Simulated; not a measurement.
**AsH3Se: geometry optimisation**

The task: find the minimum of AsH3Se nearest to the start.

Computed with an electronic-structure code. Level: RKS wB97M-V/def2-SVP.

## 1. The starting structure

5 atoms, charge 0, spin multiplicity 1.

Atoms are counted from 1 here; the program's logs count them from 0.

Bond lengths: As1–Se2 2.411 Å, As1–H3 1.545 Å, As1–H4 1.544 Å, Se2–H5 1.485 Å. Angles: Se2–As1–H3 95.2°, Se2–As1–H4 94.4°, H3–As1–H4 90.6°, As1–Se2–H5 91.6°.

Geometry (Å):

```mol
AsH3Se
  3D, bonds by distance, orders not assigned

  5  4  0  0  0  0  0  0  0  0999 V2000
   -0.3468   -0.8256    0.2563 As  0  0
    0.7107    1.3137   -0.0898 Se  0  0
   -0.1905   -1.2976   -1.2061 H   0  0
   -1.7681   -0.3049   -0.0471 H   0  0
    1.5947    1.1144    1.0868 H   0  0
  1  2  8  0
  1  3  8  0
  1  4  8  0
  2  5  8  0
M  END
```

## 2. Relaxation

The input, input.yaml:

```yaml
crystal:
  periodic: [false, false, false]
  atoms:
    - { symbol: As, position_ang: [-0.346779, -0.825574, 0.256297] }
    - { symbol: Se, position_ang: [0.710685, 1.3137, -0.089841] }
    - { symbol: H, position_ang: [-0.190498, -1.297627, -1.206114] }
    - { symbol: H, position_ang: [-1.768096, -0.304944, -0.047096] }
    - { symbol: H, position_ang: [1.594688, 1.114445, 1.086755] }
basis:
  gaussian: { orbitals: def2-SVP }
hamiltonian:
  xc: { name: wB97M-V }
output:
  forces: true
relax:
  f_tol: 0.003
  max_steps: 120
```

The run is started by

```sh
$ dft run input.yaml --threads 1 --pin off --max-ram 2560MiB --backend cpu --events-out ev --progress --plain --runs-dir out
```

What it wrote:

```text
Warning: RAYON_NUM_THREADS=1 ignored (pool sized by the plan → 1); use --threads N
The last accepted step is kept in <dir> (removed where the run ends without a failure and the disk answers)
Engine: dft, x86_64-unknown-linux-gnu
Functional definition: wB97M-V
  parameter omega = 0.3/bohr
  parameter cx = 0.15
  parameter cx01 = 1.007
  parameter cx10 = 0.259
  parameter css00 = 0.443
  parameter css04 = -1.437
  parameter css10 = -4.535
  parameter css20 = -3.390
  parameter css43 = 4.278
  parameter cos00 = 1.000
  parameter cos10 = 1.358
  parameter cos20 = 2.924
  parameter cos21 = -8.812
  parameter cos60 = -1.390
  parameter cos61 = 9.142
  parameter b = 6.0
  parameter c = 0.01
  gx(w, u) = 1 - cx + cx01*u + cx10*w
  gss(w, u) = css00 + css04*u^4 + css10*w + css20*w^2 + css43*w^4*u^3
  gos(w, u) = cos00 + cos10*w + (cos20 + cos21*u)*w^2 + (cos60 + cos61*u)*w^6
  exchange = spin_sum(e_x_unif_sr(omega)*gx(b97_w, b97_u_x)) + cx*exact_x_sr(omega) + exact_x_lr(omega)
  correlation = spin_sum(e_c_pw_mod_same_spin*gss(b97_w, b97_u_same))
      + integral(e_c_pw_mod_opposite_spin*gos(b97_w_opposite, b97_u_opposite)) + vv10(b, c)
827 factors; integrals over basis functions are off by at most 2.8e-4 eV
225 factors; integrals over basis functions are off by at most 6.6e-7 eV
mean field evaluation 1: about -126216.8290 eV, gradient 1.2e1 eV
mean field evaluation 2: about -126217.0705 eV, gradient 8.3e0 eV
mean field evaluation 4: about -126217.1765 eV, gradient 3.8e-1 eV
mean field evaluation 8: about -126217.1826 eV, gradient 1.2e-2 eV
mean field -126217.18263922 eV, -4638.3959089122 hartree, gradient 5.4e-5 eV, S^2 0.000000; 0 other end points of the search recorded, 0 dependent functions left out
the calculation of the forces begins
reference -126217.18267160 eV, -4638.3959101023 hartree; 35, 35 occupied and 44, 44 virtual orbitals, 827 factors
relax step   1: F+E_penalty+E_count = -126217.18263922 eV  Δ(F+E_penalty+E_count) = +0.000e0 eV  max|allowed force component| = 5.947e-1 eV/Å  Δτ_max = 0.0000 Å  (26 SCF iters, accepted)
these checks for a lower state are left out or cut short: starts, cluster_reference, orbital_swaps, neighbouring_geometries, increment
827 factors; integrals over basis functions are off by at most 3.1e-4 eV
225 factors; integrals over basis functions are off by at most 6.6e-7 eV
mean field evaluation 16: about -126217.1893 eV, gradient 2.3e0 eV
mean field -126217.20257953 eV, -4638.3966417051 hartree, gradient 2.0e-5 eV, S^2 0.000000; 0 other end points of the search recorded, 0 dependent functions left out
the calculation of the forces begins
reference -126217.20261172 eV, -4638.3966428879 hartree; 35, 35 occupied and 44, 44 virtual orbitals, 827 factors
relax step   2: F+E_penalty+E_count = -126217.20257953 eV  Δ(F+E_penalty+E_count) = -1.994e-2 eV  max|allowed force component| = 9.051e-2 eV/Å  Δτ_max = 0.0295 Å  (27 SCF iters, accepted)
these checks for a lower state are left out or cut short: starts, cluster_reference, orbital_swaps, neighbouring_geometries, increment
827 factors; integrals over basis functions are off by at most 3.2e-4 eV
225 factors; integrals over basis functions are off by at most 6.6e-7 eV
mean field -126217.20362328 eV, -4638.3966800623 hartree, gradient 1.9e-5 eV, S^2 0.000000; 0 other end points of the search recorded, 0 dependent functions left out
the calculation of the forces begins
reference -126217.20365547 eV, -4638.3966812452 hartree; 35, 35 occupied and 44, 44 virtual orbitals, 827 factors
relax step   3: F+E_penalty+E_count = -126217.20362328 eV  Δ(F+E_penalty+E_count) = -1.044e-3 eV  max|allowed force component| = 2.575e-2 eV/Å  Δτ_max = 0.0170 Å  (28 SCF iters, accepted)
these checks for a lower state are left out or cut short: starts, cluster_reference, orbital_swaps, neighbouring_geometries, increment
827 factors; integrals over basis functions are off by at most 3.2e-4 eV
225 factors; integrals over basis functions are off by at most 6.5e-7 eV
mean field -126217.20366679 eV, -4638.3966816612 hartree, gradient 1.9e-5 eV, S^2 0.000000; 0 other end points of the search recorded, 0 dependent functions left out
the calculation of the forces begins
reference -126217.20369897 eV, -4638.3966828437 hartree; 35, 35 occupied and 44, 44 virtual orbitals, 827 factors
relax step   4: F+E_penalty+E_count = -126217.20366679 eV  Δ(F+E_penalty+E_count) = -4.351e-5 eV  max|allowed force component| = 2.433e-2 eV/Å  Δτ_max = 0.0127 Å  (25 SCF iters, accepted)
these checks for a lower state are left out or cut short: starts, cluster_reference, orbital_swaps, neighbouring_geometries, increment
827 factors; integrals over basis functions are off by at most 3.2e-4 eV
225 factors; integrals over basis functions are off by at most 6.5e-7 eV
mean field evaluation 32: about -126217.1984 eV, gradient 1.9e-1 eV
mean field -126217.20383834 eV, -4638.3966879654 hartree, gradient 2.0e-5 eV, S^2 0.000000; 0 other end points of the search recorded, 0 dependent functions left out
the calculation of the forces begins
reference -126217.20387052 eV, -4638.3966891482 hartree; 35, 35 occupied and 44, 44 virtual orbitals, 827 factors
relax step   5: F+E_penalty+E_count = -126217.20383834 eV  Δ(F+E_penalty+E_count) = -1.715e-4 eV  max|allowed force component| = 5.265e-3 eV/Å  Δτ_max = 0.0066 Å  (25 SCF iters, accepted)
these checks for a lower state are left out or cut short: starts, cluster_reference, orbital_swaps, neighbouring_geometries, increment
827 factors; integrals over basis functions are off by at most 3.2e-4 eV
225 factors; integrals over basis functions are off by at most 6.6e-7 eV
mean field -126217.20403418 eV, -4638.3966951625 hartree, gradient 1.9e-5 eV, S^2 0.000000; 0 other end points of the search recorded, 0 dependent functions left out
the calculation of the forces begins
reference -126217.20406638 eV, -4638.3966963456 hartree; 35, 35 occupied and 44, 44 virtual orbitals, 827 factors
relax step   6: F+E_penalty+E_count = -126217.20403418 eV  Δ(F+E_penalty+E_count) = -1.958e-4 eV  max|allowed force component| = 1.567e-3 eV/Å  Δτ_max = 0.0200 Å  (27 SCF iters, accepted)
these checks for a lower state are left out or cut short: starts, cluster_reference, orbital_swaps, neighbouring_geometries, increment
827 factors; integrals over basis functions are off by at most 3.2e-4 eV
225 factors; integrals over basis functions are off by at most 6.6e-7 eV
mean field -126217.20406662 eV, -4638.3966963545 hartree, gradient 1.7e-5 eV, S^2 0.000000; 0 other end points of the search recorded, 0 dependent functions left out
the calculation of the forces begins
reference -126217.20409882 eV, -4638.3966975379 hartree; 35, 35 occupied and 44, 44 virtual orbitals, 827 factors
relax step   7: F+E_penalty+E_count = -126217.20406662 eV  Δ(F+E_penalty+E_count) = -3.244e-5 eV  max|allowed force component| = 4.211e-3 eV/Å  Δτ_max = 0.0126 Å  (28 SCF iters, accepted)
these checks for a lower state are left out or cut short: starts, cluster_reference, orbital_swaps, neighbouring_geometries, increment
827 factors; integrals over basis functions are off by at most 3.2e-4 eV
225 factors; integrals over basis functions are off by at most 6.6e-7 eV
mean field -126217.20406717 eV, -4638.3966963748 hartree, gradient 1.9e-5 eV, S^2 0.000000; 0 other end points of the search recorded, 0 dependent functions left out
the calculation of the forces begins
reference -126217.20409937 eV, -4638.3966975581 hartree; 35, 35 occupied and 44, 44 virtual orbitals, 827 factors
relax step   8: F+E_penalty+E_count = -126217.20406717 eV  Δ(F+E_penalty+E_count) = -5.511e-7 eV  max|allowed force component| = 7.013e-4 eV/Å  Δτ_max = 0.0003 Å  (20 SCF iters, accepted)
827 factors; integrals over basis functions are off by at most 3.2e-4 eV
225 factors; integrals over basis functions are off by at most 6.6e-7 eV
mean field evaluation 64: about -126217.2041 eV, gradient 4.8e-4 eV
mean field -126217.20406717 eV, -4638.3966963748 hartree, gradient 1.9e-5 eV, S^2 0.000000; 1 other end points of the search recorded, 0 dependent functions left out
the calculation of the forces begins
reference -126217.20409937 eV, -4638.3966975581 hartree; 35, 35 occupied and 44, 44 virtual orbitals, 827 factors
Total energy: -126217.20409937 eV, -4638.3966975581 hartree
Atom 0 at    -0.339836    -0.819122     0.235264 Å, force     0.000008     0.000103    -0.000053 eV/Å
Atom 1 at     0.728862     1.277643    -0.107735 Å, force     0.000449    -0.000165     0.000681 eV/Å
Atom 2 at    -0.196337    -1.282195    -1.205054 Å, force     0.000068     0.000000     0.000006 eV/Å
Atom 3 at    -1.744939    -0.298917    -0.018945 Å, force    -0.000011     0.000011     0.000067 eV/Å
Atom 4 at     1.552250     1.122591     1.096471 Å, force    -0.000515     0.000051    -0.000701 eV/Å
Dipole moment:    -0.059856    -0.160047     0.054591 e Å
```

Run time: 2 min. Hardware: 1 thread of Intel Xeon at 2.50GHz (Skylake/Cascade Lake), shared host; peak memory 0.25 GiB.

The steps of the relaxation:

| step | energy from step 1 (eV) | largest force component (eV/Å) |
| --- | --- | --- |
| 1 | 0.0000 | 0.5947 |
| 2 | -0.0199 | 0.0905 |
| 3 | -0.0210 | 0.0257 |
| 4 | -0.0210 | 0.0243 |
| 5 | -0.0212 | 0.0053 |
| 6 | -0.0214 | 0.0016 |
| 7 | -0.0214 | 0.0042 |
| 8 | -0.0214 | 0.0007 |

Bond lengths before and after, largest changes first:

| bond | before (Å) | after (Å) | change (Å) |
| --- | --- | --- | --- |
| As1–Se2 | 2.411 | 2.378 | -0.033 |
| As1–H3 | 1.545 | 1.520 | -0.025 |
| As1–H4 | 1.544 | 1.520 | -0.024 |
| Se2–H5 | 1.485 | 1.467 | -0.018 |

## 3. Outcome

```
             quantity      value
        energy gained  0.0214 eV
root mean square move    0.035 Å
        dipole moment     0.86 D
```

In words: Bond lengths: As1–Se2 2.378 Å, As1–H3 1.520 Å, As1–H4 1.520 Å, Se2–H5 1.467 Å. Angles: Se2–As1–H3 95.1°, Se2–As1–H4 95.1°, H3–As1–H4 91.9°, As1–Se2–H5 92.3°. No frequencies were computed here.
